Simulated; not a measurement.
# HfNCl: a trial structure relaxed, part 3 of 4

Where does HfNCl go from the start given, KLiSe type (P4/nmm, No. 129)?

DFT PBE, scalar-relativistic, plane waves, PAW.

## Step 4: Relaxing cell and atoms

File input.yaml:

```yaml
crystal:
  lattice:
    - [3.8396271713, 0.0, 0.0]
    - [0.0, 3.8396271713, 0.0]
    - [0.0, 0.0, 6.2605893793]
  atoms:
    - { symbol: Hf, position: [0.5, 0.0, 0.8470077936] }
    - { symbol: Hf, position: [0.0, 0.5, 0.1529922064] }
    - { symbol: "N", position: [0.0, 0.0, 0.0] }
    - { symbol: "N", position: [0.5, 0.5, 0.0] }
    - { symbol: Cl, position: [0.5, 0.0, 0.3948766899] }
    - { symbol: Cl, position: [0.0, 0.5, 0.6051233101] }
basis:
  ecutwfc: 420
kpoints:
  mp_grid: { grid: [8, 8, 6] }
hamiltonian:
  xc: pbe
scf:
  occupations: { method: gaussian, width: 0.02 }
output:
  forces: true
  stress: true
  eigenvalues: true
relax:
  adjacent_minimum: "off"
  f_tol: 0.01
  max_steps: 80
  cell: { stress_tol: 0.05 }
```

Run with:

```bash
$ dft run input.yaml --threads 1 --pin off --max-ram 2560MiB --backend cpu --events-out ev --progress --plain --runs-dir out
```

Output:

```text
Warning: RAYON_NUM_THREADS=1 ignored (pool sized by the plan → 1); use --threads N
Engine: dft, aarch64-unknown-linux-gnu
Pseudopotentials: kind: paw
Pseudopotential: Hf, paw, valence charge 26, recommended cutoff 420 eV (normal), Hf.paw
Pseudopotential: N, paw, valence charge 5, recommended cutoff 420 eV (normal), N.paw
Pseudopotential: Cl, paw, valence charge 7, recommended cutoff 420 eV (normal), Cl.paw
Functional definition: PBE
  parameter kappa = 0.804
  parameter beta = 0.06672455060314922
  exchange = pbe_x(kappa = kappa, mu = beta*pi^2/3)
  correlation = pbe_c(beta = beta)
Crystal: 6 atoms, lattice volume = 92.298 Å³
Basis set: ecut = 420 eV, 1813 PW (Γ), exchange–correlation on 54×54×90 points (8 copies of the dense FFT grid, shifted against one another)
Bands: 46, of which v1, the nominal top of the filled ones, is band 38 counted from 1 (37 counted from 0)
Symmetry: 16 space group operations
Space group: P4/nmm (ITA 129), of the structure as read, at distance tolerance 4.5e-5 Å
k-points: 60 of 384
Non-local potential: Hf, projectors of the file, l = 0: 3, l = 1: 2, l = 2: 2, l = 3: 3
Non-local potential: N, projectors of the file, l = 0: 2, l = 1: 2, l = 2: 1
Non-local potential: Cl, projectors of the file, l = 0: 2, l = 1: 2, l = 2: 2
PAW form: soft (Blöchl's): semilocal exchange-correlation on the pseudo side does not see the compensation charge
PAW one-centre angular grid: Hf, 590 points (default); XC on 64 Gauss nodes
PAW one-centre angular grid: N, 110 points (default); XC on 64 Gauss nodes
PAW one-centre angular grid: Cl, 110 points (default); XC on 64 Gauss nodes
Initial density: superposition of atomic densities (neutral atoms: chi_scale 0, normalization atom), corrected by the library's trained network
Initial wavefunctions: pseudopotential atomic-orbital guess
Functional: x = pbe(κ = 0.804, μ = 0.2195149727645171), c = pbe(β = 0.06672455060314922)
SCF iter   1: F=—  HF=-34379.033807 eV  |F-HF|=—  |Δ(HF+E_count)|=         —  Δρ=5.10e-3  dr2=1.82e-2  ethr=1.77e-3  ⟨swp⟩=6.1  Hψ=8937  notcnv=0
preconditioner: auto → Resta (q_TF=auto, 2.641 Å⁻¹)  ε∞=4.9  [insulator: Δε(μ)=2.178 eV  Ē_g=16.506 eV  σ=0.020 eV  W_gap=1.00  n_scr=36 (ndim 8)  ℏωp=32.8 eV  f_vac=0.002  D(μ)=0.00/eV (n_scr^D=0)  ε∞_Penn≈4.9]
SCF iter   2: F=—  HF=-34379.031068 eV  |F-HF|=—  |Δ(HF+E_count)|=   2.74e-3  Δρ=2.66e-3  dr2=4.80e-3  ethr=2.39e-5  ⟨swp⟩=2.0  Hψ=5164  notcnv=0  defer=160
SCF iter   3: F=—  HF=-34379.030329 eV  |F-HF|=—  |Δ(HF+E_count)|=   7.39e-4  Δρ=4.51e-4  dr2=2.88e-4  ethr=6.31e-6  ⟨swp⟩=2.0  Hψ=4601  notcnv=0  defer=160
SCF iter   4: F=—  HF=-34379.030205 eV  |F-HF|=—  |Δ(HF+E_count)|=   1.24e-4  Δρ=2.27e-4  dr2=6.93e-5  ethr=3.79e-7  ⟨swp⟩=2.0  Hψ=4866  notcnv=0  defer=160
SCF iter   5: F=—  HF=-34379.030186 eV  |F-HF|=—  |Δ(HF+E_count)|=   1.85e-5  Δρ=1.19e-4  dr2=1.14e-5  ethr=9.12e-8  ⟨swp⟩=2.0  Hψ=4300  notcnv=0  defer=160
SCF iter   6: F=—  HF=-34379.030187 eV  |F-HF|=—  |Δ(HF+E_count)|=   1.13e-6  Δρ=4.82e-5  dr2=2.51e-6  ethr=1.51e-8  ⟨swp⟩=2.0  Hψ=4372  notcnv=0  defer=160
SCF iter   7: F=-34379.030187 eV  HF=-34379.030187 eV  |F-HF|=9.60e-8  |Δ(HF+E_count)|=   7.68e-8  Δρ=1.27e-5  dr2=9.29e-8  ethr=1.32e-10  ⟨swp⟩=7.6  Hψ=13445  notcnv=0
SCF 1 converged in 7 iterations: F = -34379.030187 eV  dr2 = 9.29e-8
relax step   1: F+E_penalty+E_count = -34379.03018727 eV  Δ(F+E_penalty+E_count) = +0.000e0 eV  max|allowed force component| = 9.554e-3 eV/Å  Δτ_max = 0.0000 Å  P = -0.172 GPa  Ω = 92.298 Å³  (7 SCF iters, dr2 threshold 1.00e-7 eV, accepted)
Crystal: 6 atoms, lattice volume = 92.122 Å³
Initial density: handed on by an earlier stage of this run
Initial wavefunctions: those handed on with the density
iter 1 solved again at ethr=3.70e-7 eV; its pass at ethr=3.10e-3 eV (dr2=2.81e-4 eV) is discarded
SCF iter   1: F=—  HF=-34379.030636 eV  |F-HF|=—  |Δ(HF+E_count)|=         —  Δρ=4.44e-4  dr2=2.62e-4  ethr=3.70e-7  ⟨swp⟩=2.2  Hψ=11724  notcnv=0
preconditioner: auto → Resta (q_TF=auto, 2.642 Å⁻¹)  ε∞=4.9  [insulator: Δε(μ)=2.200 eV  Ē_g=16.519 eV  σ=0.020 eV  W_gap=1.00  n_scr=36 (ndim 8)  ℏωp=32.8 eV  f_vac=0.003  D(μ)=0.00/eV (n_scr^D=0)  ε∞_Penn≈4.9]
SCF iter   2: F=—  HF=-34379.030576 eV  |F-HF|=—  |Δ(HF+E_count)|=   6.00e-5  Δρ=2.06e-4  dr2=5.08e-5  ethr=3.44e-7  ⟨swp⟩=2.0  Hψ=4352  notcnv=0
SCF iter   3: F=—  HF=-34379.030570 eV  |F-HF|=—  |Δ(HF+E_count)|=   6.18e-6  Δρ=8.75e-5  dr2=1.29e-5  ethr=6.69e-8  ⟨swp⟩=2.0  Hψ=3435  notcnv=0
SCF iter   4: F=—  HF=-34379.030566 eV  |F-HF|=—  |Δ(HF+E_count)|=   3.82e-6  Δρ=2.83e-5  dr2=1.16e-6  ethr=1.70e-8  ⟨swp⟩=2.5  Hψ=4399  notcnv=0
SCF iter   5: F=—  HF=-34379.030566 eV  |F-HF|=—  |Δ(HF+E_count)|=   1.36e-7  Δρ=1.49e-5  dr2=1.74e-7  ethr=1.52e-9  ⟨swp⟩=2.0  Hψ=5040  notcnv=0
SCF iter   6: F=-34379.030566 eV  HF=-34379.030566 eV  |F-HF|=1.02e-8  |Δ(HF+E_count)|=   1.10e-7  Δρ=5.99e-6  dr2=2.16e-8  ethr=1.64e-10  ⟨swp⟩=5.2  Hψ=10425  notcnv=0
SCF 2 converged in 6 iterations: F = -34379.030566 eV  dr2 = 2.16e-8
relax step   2: F+E_penalty+E_count = -34379.03056617 eV  Δ(F+E_penalty+E_count) = -3.789e-4 eV  max|allowed force component| = 1.223e-2 eV/Å  Δτ_max = 0.0018 Å  P = +0.059 GPa  Ω = 92.122 Å³  energy of the carried Pulay correction = +2.902e-4 eV  (6 SCF iters, dr2 threshold 1.25e-7 eV, accepted)
Crystal: 6 atoms, lattice volume = 92.161 Å³
iter 1 solved again at ethr=2.22e-8 eV; its pass at ethr=3.10e-3 eV (dr2=1.69e-5 eV) is discarded
SCF iter   1: F=—  HF=-34379.030536 eV  |F-HF|=—  |Δ(HF+E_count)|=         —  Δρ=1.40e-4  dr2=1.69e-5  ethr=2.22e-8  ⟨swp⟩=2.3  Hψ=11716  notcnv=0
preconditioner: auto → Resta (q_TF=auto, 2.642 Å⁻¹)  ε∞=4.9  [insulator: Δε(μ)=2.198 eV  Ē_g=16.517 eV  σ=0.020 eV  W_gap=1.00  n_scr=36 (ndim 8)  ℏωp=32.8 eV  f_vac=0.003  D(μ)=0.00/eV (n_scr^D=0)  ε∞_Penn≈4.9]
SCF iter   2: F=—  HF=-34379.030542 eV  |F-HF|=—  |Δ(HF+E_count)|=   5.11e-6  Δρ=7.28e-5  dr2=4.39e-6  ethr=2.22e-8  ⟨swp⟩=2.0  Hψ=3198  notcnv=0
SCF iter   3: F=—  HF=-34379.030540 eV  |F-HF|=—  |Δ(HF+E_count)|=   1.36e-6  Δρ=1.79e-5  dr2=3.58e-7  ethr=5.77e-9  ⟨swp⟩=2.0  Hψ=3423  notcnv=0
SCF iter   4: F=—  HF=-34379.030540 eV  |F-HF|=—  |Δ(HF+E_count)|=   1.57e-8  Δρ=1.16e-5  dr2=1.59e-7  ethr=4.71e-10  ⟨swp⟩=2.0  Hψ=4916  notcnv=0
SCF iter   5: F=-34379.030540 eV  HF=-34379.030540 eV  |F-HF|=2.98e-10  |Δ(HF+E_count)|=   5.29e-8  Δρ=3.11e-6  dr2=6.78e-9  ethr=6.26e-11  ⟨swp⟩=3.0  Hψ=11190  notcnv=0
SCF 3 converged in 5 iterations: F = -34379.030540 eV  dr2 = 6.78e-9
relax step   3: F+E_penalty+E_count = -34379.03054009 eV  Δ(F+E_penalty+E_count) = +2.608e-5 eV  max|allowed force component| = 1.094e-2 eV/Å  Δτ_max = 0.0007 Å  P = +0.040 GPa  Ω = 92.161 Å³  energy of the carried Pulay correction = +2.304e-4 eV  (5 SCF iters, dr2 threshold 4.76e-8 eV, accepted)
Crystal: 6 atoms, lattice volume = 92.185 Å³
iter 1 solved again at ethr=2.69e-8 eV; its pass at ethr=3.10e-3 eV (dr2=2.04e-5 eV) is discarded
SCF iter   1: F=—  HF=-34379.030523 eV  |F-HF|=—  |Δ(HF+E_count)|=         —  Δρ=1.36e-4  dr2=1.83e-5  ethr=2.69e-8  ⟨swp⟩=2.0  Hψ=11707  notcnv=0
preconditioner: auto → Resta (q_TF=auto, 2.642 Å⁻¹)  ε∞=4.9  [insulator: Δε(μ)=2.199 eV  Ē_g=16.516 eV  σ=0.020 eV  W_gap=1.00  n_scr=36 (ndim 8)  ℏωp=32.8 eV  f_vac=0.003  D(μ)=0.00/eV (n_scr^D=0)  ε∞_Penn≈4.9]
SCF iter   2: F=—  HF=-34379.030530 eV  |F-HF|=—  |Δ(HF+E_count)|=   7.24e-6  Δρ=6.33e-5  dr2=2.64e-6  ethr=2.41e-8  ⟨swp⟩=2.0  Hψ=3974  notcnv=0
SCF iter   3: F=—  HF=-34379.030529 eV  |F-HF|=—  |Δ(HF+E_count)|=   1.12e-6  Δρ=2.53e-5  dr2=6.36e-7  ethr=3.47e-9  ⟨swp⟩=2.0  Hψ=3807  notcnv=0
SCF iter   4: F=—  HF=-34379.030529 eV  |F-HF|=—  |Δ(HF+E_count)|=   4.42e-8  Δρ=6.93e-6  dr2=5.06e-8  ethr=8.37e-10  ⟨swp⟩=2.0  Hψ=3652  notcnv=0
SCF iter   5: F=—  HF=-34379.030529 eV  |F-HF|=—  |Δ(HF+E_count)|=   9.15e-9  Δρ=3.49e-6  dr2=9.70e-9  ethr=1.38e-11  ⟨swp⟩=4.7  Hψ=10256  notcnv=0
SCF iter   6: F=-34379.030529 eV  HF=-34379.030529 eV  |F-HF|=7.28e-11  |Δ(HF+E_count)|=   6.48e-9  Δρ=1.36e-6  dr2=1.18e-9  ethr=1.28e-11  ⟨swp⟩=4.5  Hψ=9693  notcnv=0
SCF 4 converged in 6 iterations: F = -34379.030529 eV  dr2 = 1.18e-9
relax step   4: F+E_penalty+E_count = -34379.03052897 eV  Δ(F+E_penalty+E_count) = +1.112e-5 eV  max|allowed force component| = 1.456e-2 eV/Å  Δτ_max = 0.0011 Å  P = -0.012 GPa  Ω = 92.185 Å³  energy of the carried Pulay correction = +1.952e-4 eV  (6 SCF iters, dr2 threshold 1.05e-8 eV, accepted)
Crystal: 6 atoms, lattice volume = 92.218 Å³
iter 1 solved again at ethr=3.70e-8 eV; its pass at ethr=3.10e-3 eV (dr2=2.81e-5 eV) is discarded
SCF iter   1: F=—  HF=-34379.030517 eV  |F-HF|=—  |Δ(HF+E_count)|=         —  Δρ=2.02e-4  dr2=2.65e-5  ethr=3.70e-8  ⟨swp⟩=2.4  Hψ=11890  notcnv=0
preconditioner: auto → Resta (q_TF=auto, 2.642 Å⁻¹)  ε∞=4.9  [insulator: Δε(μ)=2.203 eV  Ē_g=16.516 eV  σ=0.020 eV  W_gap=1.00  n_scr=36 (ndim 8)  ℏωp=32.8 eV  f_vac=0.004  D(μ)=0.00/eV (n_scr^D=0)  ε∞_Penn≈4.9]
SCF iter   2: F=—  HF=-34379.030526 eV  |F-HF|=—  |Δ(HF+E_count)|=   9.16e-6  Δρ=1.07e-4  dr2=7.97e-6  ethr=3.49e-8  ⟨swp⟩=2.0  Hψ=3223  notcnv=0
SCF iter   3: F=—  HF=-34379.030526 eV  |F-HF|=—  |Δ(HF+E_count)|=   5.97e-7  Δρ=4.90e-5  dr2=2.16e-6  ethr=1.05e-8  ⟨swp⟩=2.0  Hψ=4460  notcnv=0
SCF iter   4: F=—  HF=-34379.030525 eV  |F-HF|=—  |Δ(HF+E_count)|=   3.62e-7  Δρ=1.08e-5  dr2=1.29e-7  ethr=2.84e-9  ⟨swp⟩=2.0  Hψ=4444  notcnv=0
SCF iter   5: F=—  HF=-34379.030525 eV  |F-HF|=—  |Δ(HF+E_count)|=   1.18e-8  Δρ=4.74e-6  dr2=2.22e-8  ethr=1.70e-10  ⟨swp⟩=2.0  Hψ=4513  notcnv=0
SCF iter   6: F=-34379.030525 eV  HF=-34379.030525 eV  |F-HF|=1.10e-9  |Δ(HF+E_count)|=   1.57e-9  Δρ=2.03e-6  dr2=3.18e-9  ethr=1.74e-11  ⟨swp⟩=4.4  Hψ=10003  notcnv=0
SCF 5 converged in 6 iterations: F = -34379.030525 eV  dr2 = 3.18e-9
relax step   5: F+E_penalty+E_count = -34379.03052539 eV  Δ(F+E_penalty+E_count) = +3.578e-6 eV  max|allowed force component| = 5.616e-3 eV/Å  Δτ_max = 0.0022 Å  P = -0.022 GPa  Ω = 92.218 Å³  energy of the carried Pulay correction = +1.496e-4 eV  (6 SCF iters, dr2 threshold 1.32e-8 eV, accepted)
Initial wavefunctions: pseudopotential atomic-orbital guess (no wavefunctions were taken with the density)
iter 1 solved again at ethr=1.13e-7 eV; its pass at ethr=3.10e-3 eV (dr2=8.55e-5 eV) is discarded
SCF iter   1: F=—  HF=-34379.030397 eV  |F-HF|=—  |Δ(HF+E_count)|=         —  Δρ=1.08e-5  dr2=1.45e-8  ethr=1.13e-7  ⟨swp⟩=3.0  Hψ=16626  notcnv=0
eigensolver tolerance schedule: the retry pair's looser diagonalisation over-reported the residual by 5908.31 of it (diagonalisation noise at 0.27 of the residual, at the tolerance the schedule requests for it); recorded, not acted on — ethr = c·dr2/N_el stays at c = 1.0e-1
SCF iter   2: F=—  HF=-34379.030404 eV  |F-HF|=—  |Δ(HF+E_count)|=   7.17e-6  Δρ=5.63e-6  dr2=4.68e-9  ethr=1.90e-11  ⟨swp⟩=3.1  Hψ=7155  notcnv=0
SCF iter   3: F=—  HF=-34379.030404 eV  |F-HF|=—  |Δ(HF+E_count)|=   1.93e-8  Δρ=2.53e-6  dr2=1.16e-9  ethr=6.16e-12  ⟨swp⟩=2.0  Hψ=4440  notcnv=0
SCF iter   4: F=—  HF=-34379.030404 eV  |F-HF|=—  |Δ(HF+E_count)|=   4.95e-9  Δρ=3.22e-7  dr2=1.04e-10  ethr=1.53e-12  ⟨swp⟩=2.0  Hψ=4896  notcnv=0
SCF iter   5: F=-34379.030404 eV  HF=-34379.030404 eV  |F-HF|=3.64e-11  |Δ(HF+E_count)|=  4.37e-11  Δρ=1.68e-7  dr2=2.63e-11  ethr=1.00e-12  ⟨swp⟩=4.5  Hψ=10117  notcnv=0
SCF 6 converged in 5 iterations: F = -34379.030404 eV  dr2 = 2.63e-11
relax step   6: F+E_penalty+E_count = -34379.03040431 eV  Δ(F+E_penalty+E_count) = +1.211e-4 eV  max|allowed force component| = 5.638e-3 eV/Å  Δτ_max = 0.0000 Å  P = -0.024 GPa  Ω = 92.218 Å³  stress off target by 3.47e-2 GPa  SCF on the basis re-selected at this cell (its energy is not comparable with the rows above)  (5 SCF iters)
basis re-selected at this cell: Δ(F+E_penalty+E_count) = +1.211e-4 eV, ΔP = -0.002 GPa vs the last step (what re-selecting the basis moved, of the pressure what is left beyond the Pulay correction that the steps carried, after the strain that the cell walked since its last selection, with what the two solves' SCF thresholds leave and, on support functions, any second-order correction that the steps lacked; it is no measure of the basis error at this ecutwfc). This SCF's stress stands 3.47e-2 GPa from its target on what of the cell is left free (relax.cell.stress_tol is 5.00e-2 GPa) and its largest allowed force component is 5.64e-3 eV/Å (relax.f_tol is 1.00e-2 eV/Å): within both
SCF converged after 5 iterations
Free energy (F): -34379.030404 eV
Harris-Foulkes:  -34379.030404 eV  (|F-HF|=3.64e-11)
Internal energy: -34379.030404 eV  (E = F + TS)
E sigma→0 (E₀):  -34379.030404 eV
Fermi energy:    14.265634 eV
--- Per-component energies (eV) ---
  E_band       = -116.343852
  E_kinetic    = 1426.930541
  E_local      = -14170.213752  (includes V_loc(G=0)·N_el)
  E_nonlocal   = -2339.136663
  E_hartree    = 6537.621488
  E_xc         = -934.910263
  E_vxc        = -929.963991  (∫ρ·V_xc dr)
  E_paw        = -15425.500543  (= ΣΔE_a)
  E_vpaw       = 2820.796555  (= ΣTr[D̂ρ^β])
  E_aug_tail   = 0.000376  (compensation charges beyond the density's cutoff)
  E_ewald      = -9473.821589
  E_smearing   = -0.000000  (= −TS)
  E_closure    = -0.000000  (closes the sum)
  Σ components = -34379.030404   (vs F -34379.030404, Δ=0.00e0)
--- Forces (eV/Å), atoms counted from 1 ---
  atom   1  Hf    -0.00000000     0.00000000     0.00563789
  atom   2  Hf     0.00000000    -0.00000000    -0.00563789
  atom   3  N      0.00000000     0.00000000    -0.00000000
  atom   4  N     -0.00000000    -0.00000000    -0.00000000
  atom   5  Cl    -0.00000000     0.00000000    -0.00120772
  atom   6  Cl     0.00000000    -0.00000000     0.00120772
  max |Σ_I F_I| component: 4.45e-16 eV/Å
--- Stress (GPa, compression-positive) ---
       -0.034681      -0.000000       0.000000
       -0.000000      -0.034681      -0.000000
        0.000000      -0.000000      -0.003829
  P = ⅓ Tr σ = -0.0244 GPa (-0.244 kbar)
--- Band table (eV; the first three rows and the last of 60) ---
  k-point 0: bands = ["-48.4735", "-48.4485", "-17.3943", "-17.1702", "-17.1436", "-17.1436", "-16.9667", "-16.9667", "-2.9279", "-1.1790", "-0.5409", "0.2790", "1.5754", "1.5766", "1.5766", "1.5914", "1.5925", "1.5925", "1.6258", "1.6292", "1.6368", "1.6500", "1.6500", "1.6624", "1.6624", "1.9690", "7.9308", "9.1174", "9.1174", "9.3598", "9.3598", "9.5078", "10.1027", "10.8003", "11.2495", "11.2495", "12.8406", "12.8406", "15.3668", "16.7000", "16.9207", "17.5907", "17.6806", "18.1382", "19.0502", "19.0502"]
  k-point 1: bands = ["-48.4734", "-48.4485", "-17.3933", "-17.1716", "-17.1435", "-17.1435", "-16.9668", "-16.9668", "-2.8855", "-1.2791", "-0.4865", "0.2792", "1.5737", "1.5765", "1.5765", "1.5915", "1.5927", "1.5927", "1.6258", "1.6291", "1.6464", "1.6499", "1.6499", "1.6624", "1.6624", "1.9693", "7.8580", "9.1099", "9.1099", "9.3348", "9.3348", "9.4094", "10.0925", "10.9443", "11.3222", "11.3222", "12.8229", "12.8229", "15.3794", "16.6753", "17.2031", "17.6465", "17.7713", "18.4172", "19.0511", "19.0511"]
  k-point 2: bands = ["-48.4734", "-48.4485", "-17.3912", "-17.1743", "-17.1433", "-17.1433", "-16.9670", "-16.9670", "-2.7890", "-1.4651", "-0.4034", "0.2794", "1.5715", "1.5764", "1.5764", "1.5916", "1.5930", "1.5930", "1.6257", "1.6290", "1.6496", "1.6496", "1.6625", "1.6625", "1.6644", "1.9698", "7.6992", "9.0941", "9.0941", "9.2893", "9.2893", "9.3165", "10.0719", "11.1170", "11.4730", "11.4730", "12.7776", "12.7776", "15.4054", "17.0230", "17.4814", "17.5787", "18.2872", "19.0729", "19.0729", "19.1194"]
  k-point 59: bands = ["-48.4576", "-48.4576", "-17.3161", "-17.3161", "-17.2604", "-17.2604", "-16.9968", "-16.9968", "-1.7117", "-1.7117", "0.7092", "0.7092", "1.5589", "1.5589", "1.5693", "1.5693", "1.5926", "1.5926", "1.6028", "1.6028", "1.6087", "1.6087", "1.6582", "1.6582", "1.8167", "1.8167", "7.4899", "7.4899", "7.5919", "7.5919", "10.5298", "10.5298", "10.9093", "10.9093", "11.8556", "11.8556", "12.4289", "12.4289", "16.8347", "16.8347", "16.9274", "16.9274", "17.6417", "17.6417", "17.8393", "17.8393"]
--- Relaxed structure (5 steps of the walk, 5 accepted, 1 SCFs on fresh bases) ---
  F+E_penalty+E_count = -34379.03040431 eV   max|allowed force component| = 5.638e-3 eV/Å   (the final SCF, on the basis selected at the relaxed cell)
  cell:  # Å, volume = 92.2177 Å³
    - [3.8340554611366295, -3.6816933731301865e-34, 8.948558379969787e-35]
    - [-3.6816933731301865e-34, 3.8340554611366295, 2.6590007694829126e-34]
    - [1.1255782606087681e-34, 4.3355542698014165e-34, 6.273322598346805]
  atoms:
    - { symbol: Hf, position: [0.49999999999999994, -1.0691058840368783e-50, 0.8469412145080276] }
    - { symbol: Hf, position: [-7.641445828880614e-35, 0.49999999999999994, 0.15305878549197233] }
    - { symbol: N, position: [2.33946090148577e-34, -2.2128425010174384e-58, 8.65894652083612e-21] }
    - { symbol: N, position: [0.49999999999999994, 0.49999999999999994, 8.658946520836519e-21] }
    - { symbol: Cl, position: [0.49999999999999994, -5.345529420184391e-51, 0.39418579877315263] }
    - { symbol: Cl, position: [-1.2657393937966006e-34, 0.49999999999999994, 0.6058142012268473] }
```

Wall time 86 s (1 thread of Arm Neoverse V2, shared host); peak memory 0.48 GiB.

Relaxation path:

| step | E - E(step 1) (eV/cell) | largest force component (eV/Å) | pressure (GPa) | volume (Å³) |
| --- | --- | --- | --- | --- |
| 1 | 0.0000 | 0.0096 | -0.17 | 92.30 |
| 2 | -0.0004 | 0.0122 | 0.06 | 92.12 |
| 3 | -0.0004 | 0.0109 | 0.04 | 92.16 |
| 4 | -0.0003 | 0.0146 | -0.01 | 92.19 |
| 5 | -0.0003 | 0.0056 | -0.02 | 92.22 |
| 6 | -0.0002 | 0.0056 | -0.02 | 92.22 |

Step 1 is the start. Step 6 repeats the geometry before it on a plane-wave basis chosen anew for that cell, so its energy need not be comparable with the rows above.

|  | before | after | change |
| --- | --- | --- | --- |
| a (Å) | 3.840 | 3.834 | -0.1 % |
| b (Å) | 3.840 | 3.834 | -0.1 % |
| c (Å) | 6.261 | 6.273 | +0.2 % |
| volume (Å³/atom) | 15.38 | 15.37 | -0.1 % |
| shortest distance (Å) | 2.145 | 2.144 | -0.1 % |
| space group (0.01 Å) | P4/nmm | P4/nmm | same |

The run keeps the 16 symmetry operations of the start, so it could not have lowered the symmetry.

(Part 3 of 4 ends here.)
